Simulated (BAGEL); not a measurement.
**RI-MP2/def2-TZVP (density fitting with qzvpp-jkfit) run of CH3BeCl (BeMeCl)**

Aim: the energy change on altering one bond length of CH3BeCl (BeMeCl) at RI-MP2/def2-TZVP (density fitting with qzvpp-jkfit), from 2 runs. 

Program for the calculation: BAGEL 1.2.2.

2 further runs of the same task are left out: 1 that didn't finish, 1 set aside as unsound or not needed. Runs told in other sessions of the task aren't counted.

## 1. The system as given

CH3BeCl has 6 atoms, charge 0, and is taken as a singlet. SMILES: `[CH3][Be][Cl]`. The shape comes from GFN2-xTB, which is rough for such elements, and wasn't checked as a minimum.

Bond lengths: Be1–C2 1.729 Å, Be1–Cl6 1.760 Å, C2–H3 1.088 Å, C2–H4 1.088 Å, C2–H5 1.088 Å. Angles: C2–Be1–Cl6 179.0°, Be1–C2–H3 114.3°, Be1–C2–H4 113.6°, Be1–C2–H5 113.9°, H3–C2–H4 104.6°, H3–C2–H5 104.7°, H4–C2–H5 104.6°.

## 2. The energy at RI-MP2/def2-TZVP (density fitting with qzvpp-jkfit)

Input file calc.json:

```json
{ "bagel": [

{
  "title": "molecule",
  "basis": "def2-tzvp.json",
  "df_basis": "qzvpp-jkfit",
  "angstrom": true,
  "geometry": [
    { "atom": "Be", "xyz": [   -0.015280,    0.009450,   -1.080060 ] },
    { "atom": "C", "xyz": [    0.000940,    0.000400,    0.648900 ] },
    { "atom": "H", "xyz": [   -0.428000,    0.890190,    1.105010 ] },
    { "atom": "H", "xyz": [    0.999220,   -0.073520,    1.075530 ] },
    { "atom": "H", "xyz": [   -0.549090,   -0.827950,    1.090990 ] },
    { "atom": "Cl", "xyz": [   -0.007790,    0.001430,   -2.840370 ] }
  ]
},
{ "title": "hf" },
{ "title": "mp2", "ncore": 6 }

]}
```

The basis set def2-TZVP is read from a file made from the Basis Set Exchange's data (not shown).

On the command line:

```
$ BAGEL_NUM_THREADS=1 BAGEL calc.json > calc.out
```

Standard output:

```text
* using 1 threads per process

  ===============================================================
  ===============================================================

  *** Geometry ***

  { "atom" : "Be", "xyz" : [     -0.028875,      0.017858,     -2.041018 ] },
  { "atom" : "C", "xyz" : [      0.001776,      0.000756,      1.226243 ] },
  { "atom" : "H", "xyz" : [     -0.808803,      1.682215,      2.088166 ] },
  { "atom" : "H", "xyz" : [      1.888252,     -0.138933,      2.032457 ] },
  { "atom" : "H", "xyz" : [     -1.037630,     -1.564599,      2.061672 ] },
  { "atom" : "Cl", "xyz" : [     -0.014721,      0.002702,     -5.367521 ] },

  Number of auxiliary basis functions:      308

  Since a DF basis is specified, we compute 2- and 3-index integrals:
    o Being stored without compression. Storage requirement is 0.027 GB

  Number of basis functions:      105
  Number of electrons      :       30

    * METHOD: MOLECULE                             0.13

  *** RHF ***

  === Nuclear Repulsion ===
    62.2468922546

      * DIIS with orbital gradients will be used.

  === RHF iteration (def2-tzvp.json) ===
      0       -513.73874785          0.01732755           0.03
      1       -513.84044767          0.00722355           0.03
      2       -513.85924143          0.00122244           0.03
      3       -513.86011569          0.00018816           0.03
      4       -513.86014044          0.00006532           0.03
      5       -513.86014359          0.00001278           0.03
      6       -513.86014376          0.00000326           0.03
      7       -513.86014377          0.00000098           0.03
      8       -513.86014377          0.00000027           0.03
      9       -513.86014377          0.00000007           0.03
     10       -513.86014377          0.00000002           0.03
     11       -513.86014377          0.00000001           0.03
    * SCF iteration converged.

    * Permanent dipole moment:
           (    0.010246,    -0.007793,    -0.353920) a.u.

    * METHOD: HF                                   0.48

  *** RHF ***

  === Nuclear Repulsion ===
    62.2468922546

      * DIIS with orbital gradients will be used.

  === RHF iteration (def2-tzvp.json) ===
      0       -513.86014377          0.00000000           0.03
    * SCF iteration converged.

    * Permanent dipole moment:
           (    0.010246,    -0.007793,    -0.353920) a.u.

  === DF-MP2 calculation ===

    * freezing 6 orbitals
    * 3-index integral transformation done
    * assembly done

      MP2 correlation energy:   -0.4234923672      0.02

      MP2 total energy:       -514.2836361372

    * METHOD: MP2                                  0.10

  ===============================================================
```

Run time: 0.88 s. Hardware: 1 thread of Intel Xeon at 2.60GHz (Ice Lake), shared host; peak memory 0.092 GiB.

## 3. The distorted shape

Input file input.json:

```json
{ "bagel": [

{
  "title": "molecule",
  "basis": "def2-tzvp.json",
  "df_basis": "qzvpp-jkfit",
  "angstrom": true,
  "geometry": [
    { "atom": "Be", "xyz": [   -0.017527,    0.011856,   -0.552014 ] },
    { "atom": "C", "xyz": [   -0.001307,    0.002806,    1.176946 ] },
    { "atom": "H", "xyz": [   -0.430247,    0.892596,    1.633056 ] },
    { "atom": "H", "xyz": [    0.996973,   -0.071114,    1.603576 ] },
    { "atom": "H", "xyz": [   -0.551337,   -0.825544,    1.619036 ] },
    { "atom": "Cl", "xyz": [   -0.007790,    0.001430,   -2.840370 ] }
  ]
},
{
  "title": "hf"
},
{
  "title": "mp2",
  "ncore": 6
}

]}
```

The basis set def2-TZVP is read from a file made from the Basis Set Exchange's data (not shown).

On the command line:

```
$ BAGEL_NUM_THREADS=1 BAGEL input.json > input.out
```

Standard output:

```text
* using 1 threads per process

  ===============================================================
  ===============================================================

  *** Geometry ***

  { "atom" : "Be", "xyz" : [     -0.033121,      0.022405,     -1.043155 ] },
  { "atom" : "C", "xyz" : [     -0.002470,      0.005303,      2.224106 ] },
  { "atom" : "H", "xyz" : [     -0.813049,      1.686762,      3.086029 ] },
  { "atom" : "H", "xyz" : [      1.884006,     -0.134386,      3.030319 ] },
  { "atom" : "H", "xyz" : [     -1.041876,     -1.560052,      3.059535 ] },
  { "atom" : "Cl", "xyz" : [     -0.014721,      0.002702,     -5.367521 ] },

  Number of auxiliary basis functions:      308

  Since a DF basis is specified, we compute 2- and 3-index integrals:
    o Being stored without compression. Storage requirement is 0.027 GB

  Number of basis functions:      105
  Number of electrons      :       30

    * METHOD: MOLECULE                             0.12

  *** RHF ***

  === Nuclear Repulsion ===
    54.7481874929

      * DIIS with orbital gradients will be used.

  === RHF iteration (def2-tzvp.json) ===
      0       -513.68408941          0.01721913           0.03
      1       -513.79673554          0.00717517           0.03
      2       -513.81915772          0.00128289           0.03
      3       -513.82028712          0.00017944           0.03
      4       -513.82031773          0.00004770           0.03
      5       -513.82032001          0.00001159           0.03
      6       -513.82032016          0.00000404           0.03
      7       -513.82032018          0.00000126           0.03
      8       -513.82032019          0.00000039           0.03
      9       -513.82032019          0.00000013           0.03
     10       -513.82032019          0.00000004           0.03
     11       -513.82032019          0.00000001           0.03
     12       -513.82032019          0.00000000           0.03
    * SCF iteration converged.

    * Permanent dipole moment:
           (    0.013290,    -0.011544,    -1.412721) a.u.

    * METHOD: HF                                   0.51

  *** RHF ***

  === Nuclear Repulsion ===
    54.7481874929

      * DIIS with orbital gradients will be used.

  === RHF iteration (def2-tzvp.json) ===
      0       -513.82032019          0.00000000           0.03
    * SCF iteration converged.

    * Permanent dipole moment:
           (    0.013290,    -0.011544,    -1.412720) a.u.

  === DF-MP2 calculation ===

    * freezing 6 orbitals
    * 3-index integral transformation done
    * assembly done

      MP2 correlation energy:   -0.4243787866      0.02

      MP2 total energy:       -514.2446989731

    * METHOD: MP2                                  0.10

  ===============================================================
```

Run time: 0.9 s. Hardware: 1 thread of Intel Xeon at 2.60GHz (Ice Lake), shared host; peak memory 0.091 GiB.

## 4. Results

Level: RI-MP2/def2-TZVP (density fitting with qzvpp-jkfit), 6 core orbitals frozen.

```
                                                           quantity          value
                                          first shape: total energy  -514.28364 Eh
           first shape: correlation energy (6 core orbitals frozen)     -423.5 mEh
                                      distorted shape: total energy  -514.24470 Eh
       distorted shape: correlation energy (6 core orbitals frozen)     -424.4 mEh
energy change with the Be1–Cl6 bond stretched from 1.760 to 2.288 Å       1.060 eV
```

What this shows: With the Be1–Cl6 bond stretched from 1.760 to 2.288 Å the energy rises by 1.06 eV (102 kJ/mol). The first shape isn't relaxed at this level, so the change isn't measured from a minimum.
